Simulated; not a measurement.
**B63N64 defect cell: relaxing the atoms and single point**

Aim: for B63N64 defect cell, 5 runs in a chain (relaxing the atoms and single point).

Method: DFT PBE, scalar-relativistic, plane waves, PAW.

**1. The structure to begin with**

It takes space group P-6m2 (No. 187, hexagonal). Conventional cell: a = 9.993 Å, b = 9.993 Å, c = 13.271 Å, α = 90.00°, β = 90.00°, γ = 120.00°. Around N (site symmetry mm2) lie 2 B at 1.44 Å. B (site symmetry m) has 3 N at 1.44 Å as nearest neighbours. Around N (site symmetry mm2) lie 3 B at 1.44 Å. N (site symmetry 3m) has 3 B at 1.44 Å as nearest neighbours. N (site symmetry m) is surrounded by 3 B at 1.44 Å. Around N (site symmetry 1) lie 3 B at 1.44 Å. B (site symmetry mm2) is surrounded by 3 N at 1.44 Å. Only part of the 29 independent sites is listed.

The input asks for a charge of -1 e on the cell.

Structure file:

```
CELL_PARAMETERS angstrom
9.99296 0.00000 0.00000
-4.99648 8.65416 0.00000
0.00000 0.00000 13.27140
ATOMIC_POSITIONS crystal
N 0.16667 0.08333 0.12500
N 0.16667 0.33333 0.12500
N 0.91667 0.08333 0.12500
B 0.08333 0.41667 0.12500
B 0.08333 0.91667 0.12500
B 0.33333 0.16667 0.12500
B 0.33333 0.41667 0.12500
B 0.83333 0.16667 0.12500
B 0.83333 0.91667 0.12500
N 0.41667 0.33333 0.12500
N 0.91667 0.33333 0.12500
N 0.91667 0.83333 0.12500
N 0.08333 0.16667 0.37500
N 0.08333 0.16667 0.87500
B 0.16667 0.08333 0.37500
B 0.16667 0.08333 0.87500
B 0.16667 0.33333 0.37500
B 0.16667 0.33333 0.87500
B 0.91667 0.08333 0.37500
B 0.91667 0.08333 0.87500
N 0.16667 0.58333 0.12500
N 0.16667 0.83333 0.12500
N 0.41667 0.08333 0.12500
N 0.41667 0.58333 0.12500
N 0.66667 0.08333 0.12500
N 0.66667 0.83333 0.12500
N 0.08333 0.41667 0.37500
N 0.08333 0.41667 0.87500
N 0.08333 0.91667 0.37500
N 0.08333 0.91667 0.87500
N 0.33333 0.16667 0.37500
N 0.33333 0.16667 0.87500
N 0.33333 0.41667 0.37500
N 0.33333 0.41667 0.87500
N 0.83333 0.16667 0.37500
N 0.83333 0.16667 0.87500
N 0.83333 0.91667 0.37500
N 0.83333 0.91667 0.87500
B 0.33333 0.66667 0.12500
B 0.33333 0.91667 0.12500
B 0.58333 0.41667 0.12500
B 0.58333 0.91667 0.12500
B 0.83333 0.41667 0.12500
B 0.83333 0.66667 0.12500
B 0.41667 0.33333 0.37500
B 0.41667 0.33333 0.87500
B 0.91667 0.33333 0.37500
B 0.91667 0.33333 0.87500
B 0.91667 0.83333 0.37500
B 0.91667 0.83333 0.87500
B 0.08333 0.66667 0.12500
B 0.58333 0.16667 0.12500
B 0.58333 0.66667 0.12500
B 0.16667 0.58333 0.37500
B 0.16667 0.58333 0.87500
B 0.16667 0.83333 0.37500
B 0.16667 0.83333 0.87500
B 0.41667 0.08333 0.37500
B 0.41667 0.08333 0.87500
B 0.41667 0.58333 0.37500
B 0.41667 0.58333 0.87500
B 0.66667 0.08333 0.37500
B 0.66667 0.08333 0.87500
B 0.66667 0.83333 0.37500
B 0.66667 0.83333 0.87500
N 0.66667 0.33333 0.12500
N 0.66667 0.58333 0.12500
N 0.91667 0.58333 0.12500
N 0.33333 0.66667 0.37500
N 0.33333 0.66667 0.87500
N 0.33333 0.91667 0.37500
N 0.33333 0.91667 0.87500
N 0.58333 0.41667 0.37500
N 0.58333 0.41667 0.87500
N 0.58333 0.91667 0.37500
N 0.58333 0.91667 0.87500
N 0.83333 0.41667 0.37500
N 0.83333 0.41667 0.87500
N 0.83333 0.66667 0.37500
N 0.83333 0.66667 0.87500
N 0.41667 0.83333 0.12500
N 0.08333 0.66667 0.37500
N 0.08333 0.66667 0.87500
N 0.58333 0.16667 0.37500
N 0.58333 0.16667 0.87500
N 0.58333 0.66667 0.37500
N 0.58333 0.66667 0.87500
B 0.66667 0.33333 0.37500
B 0.66667 0.33333 0.87500
B 0.66667 0.58333 0.37500
B 0.66667 0.58333 0.87500
B 0.91667 0.58333 0.37500
B 0.91667 0.58333 0.87500
B 0.08333 0.16667 0.62500
B 0.41667 0.83333 0.37500
B 0.41667 0.83333 0.87500
N 0.16667 0.08333 0.62500
N 0.16667 0.33333 0.62500
N 0.91667 0.08333 0.62500
B 0.08333 0.41667 0.62500
B 0.08333 0.91667 0.62500
B 0.33333 0.16667 0.62500
B 0.33333 0.41667 0.62500
B 0.83333 0.16667 0.62500
B 0.83333 0.91667 0.62500
N 0.41667 0.33333 0.62500
N 0.91667 0.33333 0.62500
N 0.91667 0.83333 0.62500
N 0.16667 0.58333 0.62500
N 0.16667 0.83333 0.62500
N 0.41667 0.08333 0.62500
N 0.41667 0.58333 0.62500
N 0.66667 0.08333 0.62500
N 0.66667 0.83333 0.62500
B 0.33333 0.66667 0.62500
B 0.33333 0.91667 0.62500
B 0.58333 0.41667 0.62500
B 0.58333 0.91667 0.62500
B 0.83333 0.41667 0.62500
B 0.83333 0.66667 0.62500
B 0.08333 0.66667 0.62500
B 0.58333 0.16667 0.62500
B 0.58333 0.66667 0.62500
N 0.66667 0.33333 0.62500
N 0.66667 0.58333 0.62500
N 0.91667 0.58333 0.62500
N 0.41667 0.83333 0.62500
```

**2. Relaxing the atoms: B63N64 defect cell, moments +++, charge -1**

input.yaml reads:

```yaml
crystal:
  lattice:
    - [9.99296, 0.0, 0.0]
    - [-4.99648, 8.65415722, 0.0]
    - [0.0, 0.0, 13.2714]
  atoms:
    - { symbol: "N", position: [0.16666667, 0.08333333, 0.125], spin: 0.666667 }
    - { symbol: "N", position: [0.16666667, 0.33333333, 0.125], spin: 0.666667 }
    - { symbol: "N", position: [0.91666667, 0.08333333, 0.125], spin: 0.666666 }
    - { symbol: B, position: [0.08333333, 0.41666667, 0.125] }
    - { symbol: B, position: [0.08333333, 0.91666667, 0.125] }
    - { symbol: B, position: [0.33333333, 0.16666667, 0.125] }
    - { symbol: B, position: [0.33333333, 0.41666667, 0.125] }
    - { symbol: B, position: [0.83333333, 0.16666667, 0.125] }
    - { symbol: B, position: [0.83333333, 0.91666667, 0.125] }
    - { symbol: "N", position: [0.41666667, 0.33333333, 0.125] }
    - { symbol: "N", position: [0.91666667, 0.33333333, 0.125] }
    - { symbol: "N", position: [0.91666667, 0.83333333, 0.125] }
    - { symbol: "N", position: [0.08333333, 0.16666667, 0.375] }
    - { symbol: "N", position: [0.08333333, 0.16666667, 0.875] }
    - { symbol: B, position: [0.16666667, 0.08333333, 0.375] }
    - { symbol: B, position: [0.16666667, 0.08333333, 0.875] }
    - { symbol: B, position: [0.16666667, 0.33333333, 0.375] }
    - { symbol: B, position: [0.16666667, 0.33333333, 0.875] }
    - { symbol: B, position: [0.91666667, 0.08333333, 0.375] }
    - { symbol: B, position: [0.91666667, 0.08333333, 0.875] }
    - { symbol: "N", position: [0.16666667, 0.58333333, 0.125] }
    - { symbol: "N", position: [0.16666667, 0.83333333, 0.125] }
    - { symbol: "N", position: [0.41666667, 0.08333333, 0.125] }
    - { symbol: "N", position: [0.41666667, 0.58333333, 0.125] }
    - { symbol: "N", position: [0.66666667, 0.08333333, 0.125] }
    - { symbol: "N", position: [0.66666667, 0.83333333, 0.125] }
    - { symbol: "N", position: [0.08333333, 0.41666667, 0.375] }
    - { symbol: "N", position: [0.08333333, 0.41666667, 0.875] }
    - { symbol: "N", position: [0.08333333, 0.91666667, 0.375] }
    - { symbol: "N", position: [0.08333333, 0.91666667, 0.875] }
    - { symbol: "N", position: [0.33333333, 0.16666667, 0.375] }
    - { symbol: "N", position: [0.33333333, 0.16666667, 0.875] }
    - { symbol: "N", position: [0.33333333, 0.41666667, 0.375] }
    - { symbol: "N", position: [0.33333333, 0.41666667, 0.875] }
    - { symbol: "N", position: [0.83333333, 0.16666667, 0.375] }
    - { symbol: "N", position: [0.83333333, 0.16666667, 0.875] }
    - { symbol: "N", position: [0.83333333, 0.91666667, 0.375] }
    - { symbol: "N", position: [0.83333333, 0.91666667, 0.875] }
    - { symbol: B, position: [0.33333333, 0.66666667, 0.125] }
    - { symbol: B, position: [0.33333333, 0.91666667, 0.125] }
    - { symbol: B, position: [0.58333333, 0.41666667, 0.125] }
    - { symbol: B, position: [0.58333333, 0.91666667, 0.125] }
    - { symbol: B, position: [0.83333333, 0.41666667, 0.125] }
    - { symbol: B, position: [0.83333333, 0.66666667, 0.125] }
    - { symbol: B, position: [0.41666667, 0.33333333, 0.375] }
    - { symbol: B, position: [0.41666667, 0.33333333, 0.875] }
    - { symbol: B, position: [0.91666667, 0.33333333, 0.375] }
    - { symbol: B, position: [0.91666667, 0.33333333, 0.875] }
    - { symbol: B, position: [0.91666667, 0.83333333, 0.375] }
    - { symbol: B, position: [0.91666667, 0.83333333, 0.875] }
    - { symbol: B, position: [0.08333333, 0.66666667, 0.125] }
    - { symbol: B, position: [0.58333333, 0.16666667, 0.125] }
    - { symbol: B, position: [0.58333333, 0.66666667, 0.125] }
    - { symbol: B, position: [0.16666667, 0.58333333, 0.375] }
    - { symbol: B, position: [0.16666667, 0.58333333, 0.875] }
    - { symbol: B, position: [0.16666667, 0.83333333, 0.375] }
    - { symbol: B, position: [0.16666667, 0.83333333, 0.875] }
    - { symbol: B, position: [0.41666667, 0.08333333, 0.375] }
    - { symbol: B, position: [0.41666667, 0.08333333, 0.875] }
    - { symbol: B, position: [0.41666667, 0.58333333, 0.375] }
    - { symbol: B, position: [0.41666667, 0.58333333, 0.875] }
    - { symbol: B, position: [0.66666667, 0.08333333, 0.375] }
    - { symbol: B, position: [0.66666667, 0.08333333, 0.875] }
    - { symbol: B, position: [0.66666667, 0.83333333, 0.375] }
    - { symbol: B, position: [0.66666667, 0.83333333, 0.875] }
    - { symbol: "N", position: [0.66666667, 0.33333333, 0.125] }
    - { symbol: "N", position: [0.66666667, 0.58333333, 0.125] }
    - { symbol: "N", position: [0.91666667, 0.58333333, 0.125] }
    - { symbol: "N", position: [0.33333333, 0.66666667, 0.375] }
    - { symbol: "N", position: [0.33333333, 0.66666667, 0.875] }
    - { symbol: "N", position: [0.33333333, 0.91666667, 0.375] }
    - { symbol: "N", position: [0.33333333, 0.91666667, 0.875] }
    - { symbol: "N", position: [0.58333333, 0.41666667, 0.375] }
    - { symbol: "N", position: [0.58333333, 0.41666667, 0.875] }
    - { symbol: "N", position: [0.58333333, 0.91666667, 0.375] }
    - { symbol: "N", position: [0.58333333, 0.91666667, 0.875] }
    - { symbol: "N", position: [0.83333333, 0.41666667, 0.375] }
    - { symbol: "N", position: [0.83333333, 0.41666667, 0.875] }
    - { symbol: "N", position: [0.83333333, 0.66666667, 0.375] }
    - { symbol: "N", position: [0.83333333, 0.66666667, 0.875] }
    - { symbol: "N", position: [0.41666667, 0.83333333, 0.125] }
    - { symbol: "N", position: [0.08333333, 0.66666667, 0.375] }
    - { symbol: "N", position: [0.08333333, 0.66666667, 0.875] }
    - { symbol: "N", position: [0.58333333, 0.16666667, 0.375] }
    - { symbol: "N", position: [0.58333333, 0.16666667, 0.875] }
    - { symbol: "N", position: [0.58333333, 0.66666667, 0.375] }
    - { symbol: "N", position: [0.58333333, 0.66666667, 0.875] }
    - { symbol: B, position: [0.66666667, 0.33333333, 0.375] }
    - { symbol: B, position: [0.66666667, 0.33333333, 0.875] }
    - { symbol: B, position: [0.66666667, 0.58333333, 0.375] }
    - { symbol: B, position: [0.66666667, 0.58333333, 0.875] }
    - { symbol: B, position: [0.91666667, 0.58333333, 0.375] }
    - { symbol: B, position: [0.91666667, 0.58333333, 0.875] }
    - { symbol: B, position: [0.08333333, 0.16666667, 0.625] }
    - { symbol: B, position: [0.41666667, 0.83333333, 0.375] }
    - { symbol: B, position: [0.41666667, 0.83333333, 0.875] }
    - { symbol: "N", position: [0.16666667, 0.08333333, 0.625] }
    - { symbol: "N", position: [0.16666667, 0.33333333, 0.625] }
    - { symbol: "N", position: [0.91666667, 0.08333333, 0.625] }
    - { symbol: B, position: [0.08333333, 0.41666667, 0.625] }
    - { symbol: B, position: [0.08333333, 0.91666667, 0.625] }
    - { symbol: B, position: [0.33333333, 0.16666667, 0.625] }
    - { symbol: B, position: [0.33333333, 0.41666667, 0.625] }
    - { symbol: B, position: [0.83333333, 0.16666667, 0.625] }
    - { symbol: B, position: [0.83333333, 0.91666667, 0.625] }
    - { symbol: "N", position: [0.41666667, 0.33333333, 0.625] }
    - { symbol: "N", position: [0.91666667, 0.33333333, 0.625] }
    - { symbol: "N", position: [0.91666667, 0.83333333, 0.625] }
    - { symbol: "N", position: [0.16666667, 0.58333333, 0.625] }
    - { symbol: "N", position: [0.16666667, 0.83333333, 0.625] }
    - { symbol: "N", position: [0.41666667, 0.08333333, 0.625] }
    - { symbol: "N", position: [0.41666667, 0.58333333, 0.625] }
    - { symbol: "N", position: [0.66666667, 0.08333333, 0.625] }
    - { symbol: "N", position: [0.66666667, 0.83333333, 0.625] }
    - { symbol: B, position: [0.33333333, 0.66666667, 0.625] }
    - { symbol: B, position: [0.33333333, 0.91666667, 0.625] }
    - { symbol: B, position: [0.58333333, 0.41666667, 0.625] }
    - { symbol: B, position: [0.58333333, 0.91666667, 0.625] }
    - { symbol: B, position: [0.83333333, 0.41666667, 0.625] }
    - { symbol: B, position: [0.83333333, 0.66666667, 0.625] }
    - { symbol: B, position: [0.08333333, 0.66666667, 0.625] }
    - { symbol: B, position: [0.58333333, 0.16666667, 0.625] }
    - { symbol: B, position: [0.58333333, 0.66666667, 0.625] }
    - { symbol: "N", position: [0.66666667, 0.33333333, 0.625] }
    - { symbol: "N", position: [0.66666667, 0.58333333, 0.625] }
    - { symbol: "N", position: [0.91666667, 0.58333333, 0.625] }
    - { symbol: "N", position: [0.41666667, 0.83333333, 0.625] }
magnetization:
  spin_polarized: true
total_charge: -1
scf:
  occupations: { method: explicit, values: { up: [[1, 1, 1]], down: [[1, 0, 0]] } }
  n_extra_bands: 6
output:
  forces: true
  stress: false
  eigenvalues: true
  efg: { quadrupole_moments_barn: { "N": 0.02044 } }
kpoints:
  mp_grid: { grid: [1, 1, 1] }
hamiltonian:
  xc: pbe
relax:
  f_tol: 0.01
  max_steps: 60
```

Launch:

```
dft run input.yaml --threads 8 --pin off --max-ram 18432MiB --backend cpu --events-out ev --progress --plain --runs-dir out
```

Standard output:

```text
Warning: RAYON_NUM_THREADS=8 ignored (pool sized by the plan → 8); use --threads N
scf.n_extra_bands = 6 over 256 filled bands (N_el = 510.0): the run solves 262 bands
Engine: dft, x86_64-unknown-linux-gnu
Pseudopotentials: kind: paw
Pseudopotential: N, paw, valence charge 5, recommended cutoff 420 eV (normal), N.paw
Pseudopotential: B, paw, valence charge 3, recommended cutoff 420 eV (normal), B.paw
Functional definition: PBE
  parameter kappa = 0.804
  parameter beta = 0.06672455060314922
  exchange = pbe_x(kappa = kappa, mu = beta*pi^2/3)
  correlation = pbe_c(beta = beta)
Crystal: 127 atoms, lattice volume = 1147.719 Å³
Basis set: ecut = 420 eV, 22461 PW (Γ), exchange–correlation on 144×144×180 points (8 copies of the dense FFT grid, shifted against one another)
Bands: 262, of which v1, the nominal top of the filled ones, is band 255 counted from 1 (254 counted from 0)
Symmetry: 4 space group operations
Space group: Amm2 (ITA 38), of the structure as read, at distance tolerance 1.0e-4 Å
k-points: 1
Non-local potential: N, projectors of the file, l = 0: 2, l = 1: 2, l = 2: 1
Non-local potential: B, projectors of the file, l = 0: 2, l = 1: 2, l = 2: 1
PAW form: soft (Blöchl's): semilocal exchange-correlation on the pseudo side does not see the compensation charge
PAW one-centre angular grid: N, 110 points (default); XC on 64 Gauss nodes
PAW one-centre angular grid: B, 110 points (default); XC on 64 Gauss nodes
Starting moments: Σ|m| = 2 μB on 3 of 127 sites
Initial wavefunctions: pseudopotential atomic-orbital guess
Functional: x = pbe(κ = 0.804, μ = 0.2195149727645171), c = pbe(β = 0.06672455060314922)
SCF iter   1: F=—  HF=-34623.874256 eV  |F-HF|=—  |Δ(HF+E_count)|=         —  Δρ=7.27e-2 (↑7.23e-2 ↓7.27e-2)  dr2=2.34e2  dr2_m=6.11e-1  M=2.000 μB ∫|m|=2.180 μB  β_m=1.00  ethr=3.10e-3  ⟨swp⟩=6.0  Hψ=2562  notcnv=0
preconditioner: auto → Resta (q_TF=auto, 2.383 Å⁻¹)  ε∞=4.8  [insulator: Δε(μ)=0.802 eV  Ē_g=12.662 eV  n_scr=250 (ndim 8)  ℏωp=24.8 eV  f_vac=0.000  ε∞_Penn≈4.8]
spin=Collinear: Resta preconditioning applied to the charge; magnetization (m = ρ↑ − ρ↓) channel mixes plain (no charge-response kernel on spin).
SCF iter   2: F=—  HF=-34572.384359 eV  |F-HF|=—  |Δ(HF+E_count)|=    5.15e1  Δρ=4.32e-2 (↑4.32e-2 ↓4.32e-2)  dr2=8.57e1  dr2_m=1.05e-2  M=2.000 μB ∫|m|=2.198 μB  β_m=1.00  ethr=3.10e-3  ⟨swp⟩=2.5  Hψ=1205  notcnv=0  defer=5
SCF iter   3: F=—  HF=-34545.349630 eV  |F-HF|=—  |Δ(HF+E_count)|=    2.70e1  Δρ=1.97e-2 (↑1.97e-2 ↓1.97e-2)  dr2=1.35e1  dr2_m=1.44e-3  M=2.000 μB ∫|m|=2.211 μB  β_m=0.30  ethr=3.10e-3  ⟨swp⟩=2.0  Hψ=1038  notcnv=0  defer=5
SCF iter   4: F=—  HF=-34540.850665 eV  |F-HF|=—  |Δ(HF+E_count)|=    4.50e0  Δρ=3.65e-3 (↑3.55e-3 ↓3.65e-3)  dr2=5.42e-1  dr2_m=1.76e-3  M=2.000 μB ∫|m|=2.206 μB  β_m=0.30  ethr=2.64e-3  ⟨swp⟩=3.0  Hψ=1203  notcnv=0  defer=5
SCF iter   5: F=—  HF=-34540.961450 eV  |F-HF|=—  |Δ(HF+E_count)|=   1.11e-1  Δρ=3.09e-3 (↑3.02e-3 ↓3.09e-3)  dr2=3.03e-1  dr2_m=1.04e-3  M=2.000 μB ∫|m|=2.207 μB  β_m=0.30  ethr=1.06e-4  ⟨swp⟩=2.0  Hψ=528  notcnv=0  defer=5
SCF iter   6: F=—  HF=-34541.198056 eV  |F-HF|=—  |Δ(HF+E_count)|=   2.37e-1  Δρ=7.46e-4 (↑7.46e-4 ↓6.29e-4)  dr2=9.81e-3  dr2_m=4.51e-4  M=2.000 μB ∫|m|=2.206 μB  β_m=0.30  ethr=5.94e-5  ⟨swp⟩=3.0  Hψ=916  notcnv=0  defer=5
SCF iter   7: F=—  HF=-34541.207607 eV  |F-HF|=—  |Δ(HF+E_count)|=   9.55e-3  Δρ=5.38e-4 (↑5.38e-4 ↓4.56e-4)  dr2=5.04e-3  dr2_m=2.84e-4  M=2.000 μB ∫|m|=2.206 μB  β_m=0.30  ethr=1.92e-6  ⟨swp⟩=2.5  Hψ=879  notcnv=0  defer=5
Mixer restart at iter 7: flushing history
spin-set hold released at iteration 7 (site moments contracting): the magnetisation degrees of freedom join the quasi-Newton model from the next iteration; the mixer history was flushed
SCF iter   8: F=—  HF=-34541.212015 eV  |F-HF|=—  |Δ(HF+E_count)|=   4.41e-3  Δρ=3.97e-4 (↑3.97e-4 ↓3.43e-4)  dr2=2.89e-3  dr2_m=1.79e-4  M=2.000 μB ∫|m|=2.207 μB  β_m=0.65  ethr=9.88e-7  ⟨swp⟩=2.5  Hψ=540  notcnv=0  defer=5
[... 498 lines left out ...]
    - { symbol: N, position: [0.33334375340921735, 0.666667558913364, 0.8755993685735798] }
    - { symbol: N, position: [0.3333437534092174, 0.9166761944958535, 0.37440063142642027] }
    - { symbol: N, position: [0.3333437534092174, 0.9166761944958535, 0.8755993685735798] }
    - { symbol: N, position: [0.583354540453775, 0.41667727022688755, 0.3744013847397446] }
    - { symbol: N, position: [0.583354540453775, 0.41667727022688755, 0.8755986152602555] }
    - { symbol: N, position: [0.5833524705796712, 0.9166762352898356, 0.3744004585410151] }
    - { symbol: N, position: [0.5833524705796712, 0.9166762352898356, 0.8755995414589849] }
    - { symbol: N, position: [0.8333425843807676, 0.416677282700188, 0.3744016094342648] }
    - { symbol: N, position: [0.8333425843807676, 0.416677282700188, 0.8755983905657353] }
    - { symbol: N, position: [0.8333425843807676, 0.6666653016805796, 0.3744016094342648] }
    - { symbol: N, position: [0.8333425843807676, 0.6666653016805796, 0.8755983905657353] }
    - { symbol: N, position: [0.4166283075158154, 0.833314153757908, 0.125] }
    - { symbol: N, position: [0.08333041505361594, 0.666665207526808, 0.3744568060749848] }
    - { symbol: N, position: [0.08333041505361594, 0.666665207526808, 0.8755431939250153] }
    - { symbol: N, position: [0.5833547071910588, 0.1666894943751786, 0.3744564724245201] }
    - { symbol: N, position: [0.5833547071910588, 0.1666894943751786, 0.87554352757548] }
    - { symbol: N, position: [0.5833547071910589, 0.6666652128158802, 0.3744564724245201] }
    - { symbol: N, position: [0.5833547071910589, 0.6666652128158802, 0.87554352757548] }
    - { symbol: B, position: [0.6666843681328105, 0.3333488589115098, 0.37394029265260137] }
    - { symbol: B, position: [0.6666843681328105, 0.3333488589115098, 0.8760597073473987] }
    - { symbol: B, position: [0.6666843681328105, 0.5833355092213008, 0.37394029265260137] }
    - { symbol: B, position: [0.6666843681328105, 0.5833355092213008, 0.8760597073473987] }
    - { symbol: B, position: [0.916671042274195, 0.5833355211370975, 0.37394051576994686] }
    - { symbol: B, position: [0.916671042274195, 0.5833355211370975, 0.8760594842300534] }
    - { symbol: B, position: [0.08334458478068747, 0.1666722923903438, 0.625] }
    - { symbol: B, position: [0.4166800434942887, 0.8333400217471445, 0.37401994340550815] }
    - { symbol: B, position: [0.4166800434942887, 0.8333400217471445, 0.8759800565944917] }
    - { symbol: N, position: [0.16667633299409382, 0.08334045896494198, 0.625] }
    - { symbol: N, position: [0.16667633299409382, 0.33333587402915194, 0.625] }
    - { symbol: N, position: [0.9166809485431799, 0.08334047427158996, 0.625] }
    - { symbol: B, position: [0.08335366609386292, 0.4166310556471252, 0.625] }
    - { symbol: B, position: [0.08335366609386297, 0.9167226104467381, 0.625] }
    - { symbol: B, position: [0.3332941719547702, 0.16666313679204253, 0.625] }
    - { symbol: B, position: [0.3332941719547702, 0.41663103516272776, 0.625] }
    - { symbol: B, position: [0.8333857346258858, 0.166663131970457, 0.625] }
    - { symbol: B, position: [0.8333857346258859, 0.9167226026554288, 0.625] }
    - { symbol: N, position: [0.416670835968308, 0.333335417984154, 0.625] }
    - { symbol: N, position: [0.9166813916919285, 0.33333540701270775, 0.625] }
    - { symbol: N, position: [0.9166813916919286, 0.8333459846792212, 0.625] }
    - { symbol: N, position: [0.16667455657315527, 0.5833323418550589, 0.625] }
    - { symbol: N, position: [0.16667455657315536, 0.8333422147180968, 0.625] }
    - { symbol: N, position: [0.416674590958206, 0.08334224710734311, 0.625] }
    - { symbol: N, position: [0.4166745909582059, 0.5833323438508629, 0.625] }
    - { symbol: N, position: [0.6666844484133551, 0.08334223320331674, 0.625] }
    - { symbol: N, position: [0.666684448413355, 0.8333422152100385, 0.625] }
    - { symbol: B, position: [0.33333479950778483, 0.6666528093909845, 0.625] }
    - { symbol: B, position: [0.3333347995077848, 0.9166819901168004, 0.625] }
    - { symbol: B, position: [0.5833121784730471, 0.4166560892365237, 0.625] }
    - { symbol: B, position: [0.5833639918377614, 0.9166819959188809, 0.625] }
    - { symbol: B, position: [0.8333607253569819, 0.41665606842461456, 0.625] }
    - { symbol: B, position: [0.8333607253569819, 0.6667046569323675, 0.625] }
    - { symbol: B, position: [0.08335473119917977, 0.66667736559959, 0.625] }
    - { symbol: B, position: [0.5833394545165667, 0.1666620737061898, 0.625] }
    - { symbol: B, position: [0.5833394545165667, 0.6666773808103769, 0.625] }
    - { symbol: N, position: [0.6666781525355795, 0.33333950639736726, 0.625] }
    - { symbol: N, position: [0.6666781525355796, 0.5833386461382124, 0.625] }
    - { symbol: N, position: [0.9166772911036845, 0.5833386455518423, 0.625] }
    - { symbol: N, position: [0.41667786702235177, 0.8333389335111759, 0.625] }
```

Wall time 78 s (8 threads of Intel Xeon Platinum 8259CL at 2.50GHz (Skylake/Cascade Lake), shared host); peak memory 2.3 GiB.

Step by step:

| step | E - E(step 1) (eV/cell) | largest force component (eV/Å) |
| --- | --- | --- |
| 1 | 0.0000 | 2.2140 |
| 2 | -0.2876 | 1.1630 |
| 3 | -0.3678 | 0.2751 |
| 4 | -0.4170 | 0.0521 |
| 5 | -0.4195 | 0.0036 |
| 6 | -0.4195 | 0.0036 |

Step 1 is the start.

(Continued in part 2 of 4.)
